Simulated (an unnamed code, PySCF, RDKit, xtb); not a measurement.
# Which structure has the formula C2HSeSi?

Task: start from the formula C2HSeSi (odd number of electrons), draw up candidate structures, narrow them down in stages, and characterise the one that lies lowest at 298.15 K.

The funnel: GFN2-xTB relaxations, single points with a density functional, relaxations at PBE0-D3(BJ)/def2-SVP, harmonic vibrations, and a last energy at a higher level. All values are calculated.

7 further runs of the same task are left out: 1 for a known fault of the program, 2 that didn't finish, 4 set aside as unsound or not needed.

## (1) Possible bonding patterns

All bonding patterns within simple valence rules are listed by program: one Lewis structure each, at most two rings and one unusual centre or charged pair. O–O, O–halogen and N–halogen bonds and N–N–N chains are not drawn. That gives 32 candidates.

c057 [C]#[Si][Se]#C; c070 [C]#C[Se]#[SiH]; c105 [Si]1=C2[SeH]=C12; c120 C#[Se]C#[Si]; c177 [Si]1=C2[Se][C@H]12; c215 [C]#[Se][Si]#C; c226 C#C[Si]=[Se]; c227 C1=C2[Si]=[Se@]12; c250 [C]=C[Si]=[Se]; c327 [C]#[Se]1=[Si]=C1; c328 [C]1=[Si]2[Se][C@H]12; c365 [C]#[Se]C=[Si]; c380 [Si]#CC#[SeH]; c387 [C]=C1[SiH][Se]1; c410 C#C[Se]#[Si]; c443 [Si]=C1[CH][Se]1; c500 [SiH]=C=C=[Se]; c504 [Si]#CC=[Se]; c524 [C]1=C2[Se][Si@H]12; c654 [C]#[Si]C=[Se]; c690 [Se]=C1C=[Si]1; c714 [C]#[Si]C#[SeH]; c728 [C]#C[Si]#[SeH]; c752 [C]#[Si-]1C=[Se+]1; c761 C1=C2[Se][Si]12; c762 [Si]=C[C]=[Se]; c771 [C]#[Se]C#[SiH]; c774 [Si]=C1[C]=[SeH]1; c780 [CH]=[Si]=C=[Se]; c906 [C+]#[SiH-][C]=[Se]; c924 [C]#C[SeH]=[Si]; c929 [C]#C[SiH]=[Se].

Candidates are built by distance geometry, with a force field where one applies, in up to four conformers (letters a to d). 16 starts with atoms placed at random are added, to find patterns that the rules miss.

## (2) Cheap relaxation of all starts

All 79 starts are relaxed the same way. One of them, c328a (enumerated, embedded by distance geometry and UFF), in full:

Input file start.xyz:

```xyz
5
c328a
C     -1.997835     0.328628    -0.031179
C     -1.895953     0.841015     1.316819
Se    -3.497668     1.616224     1.442710
Si    -2.603739    -0.656615     1.358397
H     -0.930992     0.856991     1.899476
```

Command:

```sh
$ xtb start.xyz --gfn 2 --opt --uhf 1
```

Output, shortened:

```text
* xtb version 6.7.1
[...]
          :  # basis functions                  29          :
[...]
          :  # electrons                        19          :
[...]
          :  Hamiltonian                  GFN2-xTB          :
[...]
          :  net charge                          0          :
          :  unpaired electrons                  1          :
[...]
   *** convergence criteria satisfied after 16 iterations ***
[...]
   *** GEOMETRY OPTIMIZATION CONVERGED AFTER 17 ITERATIONS ***
[...]
   *** convergence criteria satisfied after 3 iterations ***
[...]
         ::                     SUMMARY                     ::
         :::::::::::::::::::::::::::::::::::::::::::::::::::::
         :: total energy              -9.513755529197 Eh    ::
         :: gradient norm              0.000480017951 Eh/a0 ::
         :: HOMO-LUMO gap              1.544861934391 eV    ::
         ::.................................................::
         :: SCC energy                -9.588836912332 Eh    ::
         :: -> isotropic ES            0.005189213572 Eh    ::
         :: -> anisotropic ES         -0.008844615386 Eh    ::
         :: -> anisotropic XC          0.000732795409 Eh    ::
         :: -> dispersion             -0.003902735310 Eh    ::
         :: repulsion energy           0.075081383135 Eh    ::
         :: add. restraining           0.000000000000 Eh    ::
         :: total charge              -0.000000000000 e     ::
         :::::::::::::::::::::::::::::::::::::::::::::::::::::
[...]
        10        1.0000           -0.3144378              -8.5563 (HOMO)
        11                         -0.2576651              -7.0114 (LUMO)
[...]
     #   Z          covCN         q      C6AA      α(0)
     1   6          2.761    -0.159    32.081     9.276
     2   6          3.570    -0.026    21.858     6.802
     3  34          2.737    -0.320   246.760    27.372
     4  14          2.404     0.464   177.876    29.062
     5   1          0.927     0.041     2.438     2.441
[...]
     #   Z sym  total        # sym  WBO       # sym  WBO       # sym  WBO
 ---------------------------------------------------------------------------
     1   6      3.214 --     2      1.482     3      0.858     4      0.856
     2   6      3.894 --     1      1.482     3      0.979     5      0.942
                             4      0.491
     3  34      2.762 --     2      0.979     4      0.898     1      0.858
     4  14      2.257 --     3      0.898     1      0.856     2      0.491
     5   1      0.998 --     2      0.942
 ---------------------------------------------------------------------------
[...]
molecular dipole:
                 x           y           z       tot (Debye)
 q only:        0.057      -1.744       0.285
   full:        0.291      -0.560       0.651       2.304
molecular quadrupole (traceless):
[...]
          | TOTAL ENERGY               -9.513755529197 Eh   |
          | GRADIENT NORM               0.000480017951 Eh/α |
          | HOMO-LUMO GAP               1.544861934391 eV   |
           -------------------------------------------------
[...]
```

## (3) What the search left

76 of the 79 relaxations converged; 46 ended on a minimum already found. 30 distinct structures remain, the lowest 22 here:

| label | start | SMILES after | spin | energy (kcal/mol) | note |
| --- | --- | --- | --- | --- | --- |
| c226a | drawn and random | C#C[Si]=[Se] | doublet | 0.0 |  |
| c906b | drawn | [SiH]=C=C=[Se] | doublet | 25.2 | bonds changed |
| c410b | drawn | [CH][C][Se][Si] ‡ | doublet | 26.3 |  |
| c762a | drawn | [Si][CH][C][Se] ‡ | doublet | 28.9 |  |
| c769 | random | [C]1[CH][Si][Se]1 ‡ | doublet | 30.9 |  |
| c929b | drawn | [C]#C[SiH]=[Se] | doublet | 34.8 |  |
| c504a | drawn and random | [Si][C][CH][Se] ‡ | doublet | 35.0 |  |
| c531 | random and drawn | [CH]1[C]2[Si][Se]12 ‡ | doublet | 46.1 |  |
| c774b | drawn | [Si][C][C][SeH] ‡ | doublet | 48.7 | bonds changed |
| c729 | random and drawn | [CH]1[C]2[Si][Se]12 ‡ | doublet | 54.8 |  |
| c728b | drawn | [C][C][Si][SeH] ‡ | doublet | 59.7 |  |
| c387b | drawn | [C]=C1[SiH][Se]1 | doublet | 67.1 |  |
| c070b | drawn | [C][C][Se][SiH] ‡ | doublet | 69.8 |  |
| c524a | drawn | [C]1[C]2[SiH][Se]12 ‡ | doublet | 71.9 | bonds changed |
| c780b | drawn | [CH]=[Si]=C=[Se] | doublet | 82.0 |  |
| c780a | drawn | [CH]=[Si]=C=[Se] | doublet | 82.1 |  |
| c924b | drawn | [C][C]1[Si][SeH]1 ‡ | doublet | 87.3 | bonds changed |
| c269 | random and drawn | [C]1[Si][CH][Se]1 ‡ | doublet | 92.5 |  |
| c654a | drawn | [C]#[Si]C=[Se] | doublet | 95.0 |  |
| c298 | random and drawn | [Si]1[C]2[SeH][C]12 | doublet | 102.0 |  |
| c105b | drawn | [C]1[C]2[Si][SeH]12 ‡ | doublet | 102.9 | bonds changed |
| c057a | drawn | C#[Se]C#[Si] | doublet | 111.0 | bonds changed |

‡ marks the bonded skeleton alone, with all bonds drawn single: no Lewis structure was assigned that passes a check against the bond lengths.

GFN2-xTB has no spin polarisation, so it can't rank spin states and is rough for open shells.

## (4) Single points on the low minima

A choice of the minima (the low ones first, few conformers of a pattern, up to a cap) and the lowest that fell apart get a single point at r2SCAN-D4/def2-SVP on the tight-binding geometry, and one at HF/STO-3G for comparison. The first, c226a:

Input file input.yaml:

```yaml
crystal:
  periodic: [false, false, false]
  atoms:
    - {symbol: C, position_ang: [-3.295624, -0.474851, 0.885626]}
    - {symbol: C, position_ang: [-2.564594, 0.428898, 1.210482]}
    - {symbol: Se, position_ang: [0.358422, 2.473717, 1.437448]}
    - {symbol: Si, position_ang: [-1.663255, 1.908393, 1.841781]}
    - {symbol: H, position_ang: [-3.885393, -1.288929, 0.573341]}
basis:
  gaussian:
    orbitals: def2-SVP
magnetization:
  spin_polarized: true
  initial_magnetization: 1
hamiltonian:
  xc: {name: r2SCAN}
  dispersion: d4
scf:
  lower_state_search: off
```

Command:

```sh
$ dft run input.yaml --threads 1 --pin off --max-ram 2610MiB --events-out events.jsonl --progress --plain --runs-dir runs
```

Output, shortened:

```text
Warning: RAYON_NUM_THREADS=1 ignored (pool sized by the plan → 1); use --threads N
Functional definition: r2SCAN
  name "r2SCAN"
[...]
916 factors; their error is unknown
[...]
mean field -75300.86190126 eV, -2767.2556341140 hartree, gradient 9.1e-6 eV, S^2 0.758702; 0 other end points of the search recorded, 0 dependent functions left out
reference -75300.86191054 eV, -2767.2556344548 hartree; 31, 30 occupied and 52, 53 virtual orbitals, 916 factors
Total energy: -75300.89285056 eV, -2767.2567714795 hartree
Checks for a lower state left out: stability, starts, cluster_reference, orbital_swaps, neighbouring_geometries, increment
```

Wall time 5.4 s (1 thread of Arm Neoverse V1, shared host).

Relative energies in kcal/mol, each column from its lowest structure that stays in one piece:

| label | SMILES | spin | GFN2-xTB | HF/STO-3G | r2SCAN-D4/def2-SVP |
| --- | --- | --- | --- | --- | --- |
| c226a | C#C[Si]=[Se] | doublet | 0.0 | 0.0 | 0.0 |
| c762a | [Si][CH][C][Se] ‡ | doublet | 28.9 | 26.5 | 19.3 |
| c906b | [SiH]=C=C=[Se] | doublet | 25.2 | 18.0 | 24.3 |
| c410b | [CH][C][Se][Si] ‡ | doublet | 26.3 | 9.0 | 28.4 |

‡ marks the bonded skeleton alone, with all bonds drawn single: no Lewis structure was assigned that passes a check against the bond lengths.

## (5) A second chance for lost patterns

Some ordinary bonding patterns rearranged or fell apart under GFN2-xTB. Their starts are relaxed at r2SCAN-D4/def2-SVP instead (label ending in r). The first, c524ar:

Input file input.yaml:

```yaml
crystal:
  periodic: [false, false, false]
  atoms:
    - symbol: C
      position_ang: [-2.705199, 0.545080, 0.285811]
    - symbol: C
      position_ang: [-3.431280, 0.045098, 1.461736]
    - symbol: Se
      position_ang: [-2.686313, 2.042867, 1.594661]
    - symbol: Si
      position_ang: [-1.709403, 0.309530, 1.721411]
    - symbol: H
      position_ang: [-0.482371, 0.054554, 0.911927]
basis:
  gaussian:
    orbitals: def2-SVP
magnetization:
  spin_polarized: true
  initial_magnetization: 1
hamiltonian:
  xc: r2scan
  dispersion: d4
relax:
  f_tol: 0.01
```

Command:

```sh
$ dft run input.yaml --threads 1 --pin off --max-ram 2610MiB --events-out events.jsonl --progress --plain --runs-dir runs
```

Output, shortened:

```text
Warning: RAYON_NUM_THREADS=1 ignored (pool sized by the plan → 1); use --threads N
[...]
Functional definition: r2SCAN
  name "r2SCAN"
[...]
916 factors; their error is unknown
[...]
mean field -75295.55814386 eV, -2767.0607246246 hartree, gradient 8.5e-5 eV, S^2 0.762268; 3 other end points of the search recorded, 0 dependent functions left out
[...]
reference -75295.55815211 eV, -2767.0607249276 hartree; 31, 30 occupied and 52, 53 virtual orbitals, 916 factors
relax step   1: F+E_penalty+E_count = -75295.59034083 eV  Δ(F+E_penalty+E_count) = +0.000e0 eV  max|allowed force component| = 8.122e0 eV/Å  Δτ_max = 0.0000 Å  (76 SCF iters, accepted)
[...]
relax step   5: F+E_penalty+E_count = -75297.86051456 eV  Δ(F+E_penalty+E_count) = -2.317e-1 eV  max|allowed force component| = 1.795e0 eV/Å  Δτ_max = 0.1174 Å  (50 SCF iters, accepted)
[...]
relax step  16: F+E_penalty+E_count = -75298.98755151 eV  Δ(F+E_penalty+E_count) = -2.940e-5 eV  max|allowed force component| = 1.810e-3 eV/Å  Δτ_max = 0.0021 Å  (34 SCF iters, accepted)
916 factors; their error is unknown
[...]
mean field -75298.95530187 eV, -2767.1855678785 hartree, gradient 2.0e-5 eV, S^2 0.758562; 2 other end points of the search recorded, 0 dependent functions left out
[...]
reference -75298.95531046 eV, -2767.1855681942 hartree; 31, 30 occupied and 52, 53 virtual orbitals, 916 factors
Total energy: -75298.98756010 eV, -2767.1867533467 hartree
Atom 0 at    -3.243531     0.813329     0.844494 Å, force     0.001667     0.000059     0.001239 eV/Å
Atom 1 at    -3.214432    -0.464608     0.959333 Å, force    -0.001280    -0.001160     0.000029 eV/Å
Atom 2 at    -2.492607     2.443041     1.294592 Å, force     0.000282    -0.000160     0.000055 eV/Å
Atom 3 at    -1.675402     0.209979     1.812479 Å, force    -0.001810     0.000928    -0.001721 eV/Å
Atom 4 at    -0.388594    -0.004612     1.064648 Å, force     0.001141     0.000333     0.000398 eV/Å
Dipole moment:     0.435287     0.229667     0.228194 e Å
```

Run time: 3.2 min. Hardware: 1 thread of Arm Neoverse V1, shared host.

Energies at r2SCAN-D4/def2-SVP after that relaxation, from the lowest structure of the screen (which was not relaxed at this level):

| label | SMILES | spin | energy (kcal/mol) |
| --- | --- | --- | --- |
| c524ar | [C]1=C2[Se][Si@H]12 | doublet | 43.9 |
| c690ar | [Se]=C1C=[Si]1 | doublet | 5.6 |

## (6) Relaxing the best candidates

3 candidates are relaxed at PBE0-D3(BJ)/def2-SVP (chosen among the lowest in one piece). The first, c226a:

Input file input.yaml:

```yaml
basis:
  gaussian: {orbitals: def2-SVP}
crystal:
  periodic: [false, false, false]
  atoms:
    - {symbol: C, position_ang: [-3.295624, -0.474851, 0.885626]}
    - {symbol: C, position_ang: [-2.564594, 0.428898, 1.210482]}
    - {symbol: Se, position_ang: [0.358422, 2.473717, 1.437448]}
    - {symbol: Si, position_ang: [-1.663255, 1.908393, 1.841781]}
    - {symbol: H, position_ang: [-3.885393, -1.288929, 0.573341]}
magnetization: {spin_polarized: true, initial_magnetization: 1}
hamiltonian: {xc: {name: PBE0}, dispersion: d3bj}
relax: {f_tol: 0.003}
```

Command:

```sh
$ dft run input.yaml --threads 1 --pin off --max-ram 2610MiB --events-out events.jsonl --progress --plain --runs-dir runs
```

Output, shortened:

```text
Warning: RAYON_NUM_THREADS=1 ignored (pool sized by the plan → 1); use --threads N
[...]
Functional definition: PBE0
  name "PBE0"
[...]
880 factors; integrals over basis functions are off by at most 2.9e-4 eV
[...]
mean field -75289.27465762 eV, -2766.8298107642 hartree, gradient 6.1e-5 eV, S^2 0.757543; 2 other end points of the search recorded, 0 dependent functions left out
[...]
reference -75289.27467962 eV, -2766.8298115727 hartree; 31, 30 occupied and 52, 53 virtual orbitals, 880 factors
relax step   1: F+E_penalty+E_count = -75289.39680246 eV  Δ(F+E_penalty+E_count) = +0.000e0 eV  max|allowed force component| = 1.539e0 eV/Å  Δτ_max = 0.0000 Å  (52 SCF iters, accepted)
[...]
relax step   6: F+E_penalty+E_count = -75289.46431770 eV  Δ(F+E_penalty+E_count) = -3.143e-5 eV  max|allowed force component| = 5.034e-3 eV/Å  Δτ_max = 0.0034 Å  (32 SCF iters, accepted)
[...]
relax step   7: F+E_penalty+E_count = -75289.46432101 eV  Δ(F+E_penalty+E_count) = -3.303e-6 eV  max|allowed force component| = 1.157e-3 eV/Å  Δτ_max = 0.0017 Å  (30 SCF iters, accepted)
880 factors; integrals over basis functions are off by at most 3.1e-4 eV
mean field -75289.33985632 eV, -2766.8322067723 hartree, gradient 4.5e-5 eV, S^2 0.757191; 1 other end points of the search recorded, 0 dependent functions left out
[...]
reference -75289.33987813 eV, -2766.8322075739 hartree; 31, 30 occupied and 52, 53 virtual orbitals, 880 factors
Total energy: -75289.46434282 eV, -2766.8367815668 hartree
Atom 0 at    -3.249836    -0.456687     0.882004 Å, force     0.000165     0.000596     0.000170 eV/Å
Atom 1 at    -2.560183     0.484559     1.241948 Å, force    -0.000304    -0.001117    -0.000525 eV/Å
Atom 2 at     0.299014     2.362870     1.386887 Å, force    -0.000495    -0.000239     0.000030 eV/Å
Atom 3 at    -1.699106     1.950892     1.885253 Å, force     0.000805     0.001157     0.000449 eV/Å
Atom 4 at    -3.840333    -1.294406     0.552587 Å, force    -0.000172    -0.000397    -0.000123 eV/Å
Dipole moment:    -0.457007    -0.315849    -0.033566 e Å
```

It took 47 s on 1 thread of Arm Neoverse V1, shared host.

Energy change by step (eV): 0.0000, -0.0633, -0.0659, -0.0673, -0.0675, -0.0675, -0.0675.

After the run. Bond lengths: C1–C2 1.221 Å, C2–Si4 1.818 Å, Se3–Si4 2.100 Å, C1–H5 1.077 Å. Angles: C1–C2–Si4 173.4°, C2–Si4–Se3 121.7°, C2–C1–H5 178.8°.

## (7) The relaxed candidates

| label | spin | r2SCAN-D4/def2-SVP (kcal/mol) | PBE0-D3(BJ)/def2-SVP, relaxed (kcal/mol) | time | note |
| --- | --- | --- | --- | --- | --- |
| c226a | doublet | 0.0 | 0.0 | 47 s |  |
| c762a | doublet | 19.3 | 4.2 | 66 s | same minimum as c690ar |
| c690ar | doublet | 5.6 | 4.2 | 44 s |  |

c226a: Bond lengths: C1–C2 1.221 Å, C2–Si4 1.818 Å, Se3–Si4 2.100 Å, C1–H5 1.077 Å. Angles: C1–C2–Si4 173.4°, C2–Si4–Se3 121.7°, C2–C1–H5 178.8°.

c762a: Bond lengths: C1–C2 1.364 Å, C2–Se3 1.773 Å, C1–Si4 1.791 Å, C2–Si4 1.906 Å, C1–H5 1.094 Å. Angles: C1–C2–Se3 149.6°, C1–C2–Si4 63.9°, Se3–C2–Si4 146.5°, C2–C1–Si4 72.9°, C1–Si4–C2 43.2°, C2–C1–H5 131.6°, Si4–C1–H5 155.5°.

c690ar: Bond lengths: C1–C2 1.364 Å, C1–Se3 1.773 Å, C1–Si4 1.906 Å, C2–Si4 1.791 Å, C2–H5 1.094 Å. Angles: C1–C2–Si4 72.9°, C2–C1–Se3 149.6°, C2–C1–Si4 63.9°, Se3–C1–Si4 146.5°, C1–Si4–C2 43.2°, C1–C2–H5 131.6°, Si4–C2–H5 155.4°.

## (8) Are they minima? Harmonic frequencies

The lowest few in one piece go on as finalists. Harmonic vibrations at PBE0-D3(BJ)/def2-SVP test each finalist and give the zero-point energy and the thermal terms. The first, c226a:

Input file input.yaml:

```yaml
crystal:
  periodic: [false, false, false]
  atoms:
    - {symbol: C, position_ang: [-3.249836, -0.456687, 0.882004]}
    - {symbol: C, position_ang: [-2.560183, 0.484559, 1.241948]}
    - {symbol: Se, position_ang: [0.299014, 2.362870, 1.386887]}
    - {symbol: Si, position_ang: [-1.699106, 1.950892, 1.885253]}
    - {symbol: H, position_ang: [-3.840333, -1.294406, 0.552587]}
basis:
  gaussian:
    orbitals: def2-SVP
magnetization:
  spin_polarized: true
  initial_magnetization: 1
hamiltonian:
  xc: pbe0
  dispersion: d3bj
scf:
  lower_state_search: off
phonons: {}
```

Command:

```sh
$ dft run input.yaml --threads 1 --pin off --max-ram 2610MiB --events-out events.jsonl --progress --plain --runs-dir runs
```

Output, shortened:

```text
Warning: RAYON_NUM_THREADS=1 ignored (pool sized by the plan → 1); use --threads N
Functional definition: PBE0
  name "PBE0"
[...]
881 factors; integrals over basis functions are off by at most 2.9e-4 eV
[...]
mean field -75289.33985845 eV, -2766.8322068505 hartree, gradient 4.6e-6 eV, S^2 0.757191; 0 other end points of the search recorded, 0 dependent functions left out
[...]
reference -75289.33988025 eV, -2766.8322076516 hartree; 31, 30 occupied and 52, 53 virtual orbitals, 881 factors
[...]
881 factors; integrals over basis functions are off by at most 2.8e-4 eV
[...]
mean field -75289.33968954 eV, -2766.8322006432 hartree, gradient 2.0e-6 eV, S^2 0.757186; 0 other end points of the search recorded, 0 dependent functions left out
[...]
reference -75289.33971134 eV, -2766.8322014445 hartree; 31, 30 occupied and 52, 53 virtual orbitals, 881 factors
[...]
reference -75289.33986774 eV, -2766.8322071920 hartree; 31, 30 occupied and 52, 53 virtual orbitals, 881 factors
Total energy: -75289.46434494 eV, -2766.8367816445 hartree
Atom 0 at    -3.249836    -0.456687     0.882004 Å, force     0.000157     0.000559     0.000144 eV/Å
Atom 1 at    -2.560183     0.484559     1.241948 Å, force    -0.000284    -0.001067    -0.000498 eV/Å
Atom 2 at     0.299014     2.362870     1.386887 Å, force    -0.000478    -0.000261     0.000008 eV/Å
Atom 3 at    -1.699106     1.950892     1.885253 Å, force     0.000778     0.001176     0.000472 eV/Å
Atom 4 at    -3.840333    -1.294406     0.552587 Å, force    -0.000173    -0.000407    -0.000127 eV/Å
Dipole moment:    -0.457006    -0.315850    -0.033566 e Å
Vibrations: 100.47 214.28 304.73 477.67 683.58 711.40 771.33 2121.54 3467.77 cm⁻¹, zero-point energy 0.548801 eV
Checks for a lower state left out: stability, starts, cluster_reference, orbital_swaps, neighbouring_geometries, increment
```

Run time: 1.7 min. Hardware: 1 thread of Arm Neoverse V1, shared host.

## (9) Thermal terms of the finalists

At 298.15 K and 1 atm, ideal gas, rigid rotor and harmonic oscillator:

| label | SMILES | spin | point group | lowest mode (cm⁻¹) | zero-point (kcal/mol) | G − E (kcal/mol) |
| --- | --- | --- | --- | --- | --- | --- |
| c226a | C#C[Si]=[Se] | doublet | Cs | 100 | 12.7 | -6.5 |
| c690ar | [Se]=C1C=[Si]1 | doublet | Cs | 174 | 12.8 | -5.8 |

## (10) Energies at the top level

Single points at CCSD(T)/def2-SVP + MP2/def2-TZVPP - MP2/def2-SVP on the refined geometries decide the order.

c226a, CCSD(T)/def2-SVP:

Input file input.yaml:

```yaml
crystal:
  periodic: [false, false, false]
  atoms:
    - symbol: C
      position_ang: [-3.249836, -0.456687, 0.882004]
    - symbol: C
      position_ang: [-2.560183, 0.484559, 1.241948]
    - symbol: Se
      position_ang: [0.299014, 2.362870, 1.386887]
    - symbol: Si
      position_ang: [-1.699106, 1.950892, 1.885253]
    - symbol: H
      position_ang: [-3.840333, -1.294406, 0.552587]
basis:
  gaussian:
    orbitals: def2-SVP
total_charge: 0
magnetization:
  spin_polarized: true
  initial_magnetization: 1
correlation:
  method: ccsd_t
  frozen_orbitals: {Si: 5, Se: 9, H: 0, C: 1}
scf:
  omitted_lower_state_checks: [cluster_reference]
```

Command:

```sh
$ dft run input.yaml --threads 1 --pin off --max-ram 2610MiB --events-out events.jsonl --progress --plain --runs-dir runs
```

Output, shortened:

```text
Warning: RAYON_NUM_THREADS=1 ignored (pool sized by the plan → 1); use --threads N
Functional definition: HF
  name "HF"
[...]
816 factors; integrals over basis functions are off by at most 1.1e-3 eV
[...]
mean field -75227.88404392 eV, -2764.5737473227 hartree, gradient 2.7e-6 eV, S^2 0.816429; 7 other end points of the search recorded, 0 dependent functions left out
16 core orbitals not correlated: weight in the atoms' cores, before any rotation towards them, 1.000 or more for the frozen orbitals, at most 0.000 for the correlated occupied ones
reference -75227.88404392 eV, -2764.5737473227 hartree; 15, 14 occupied and 52, 53 virtual orbitals, 816 factors
second order -14.82007211 eV of doubles, -0.00000000 eV of singles
cycle   1  -14.69369911 eV  change    1.3e-1 eV  update   1.3e-1
[...]
cycle  14  -15.39038379 eV  change    3.6e-6 eV  update   2.6e-5
perturbative correction -0.70562900 eV, -0.0259313873 hartree
Total energy: -75243.98005670 eV, -2765.1652648823 hartree
Checks for a lower state left out: cluster_reference
```

Wall time 30 s (1 thread of Arm Neoverse V1, shared host).

(Continued in part 2 of 2.)
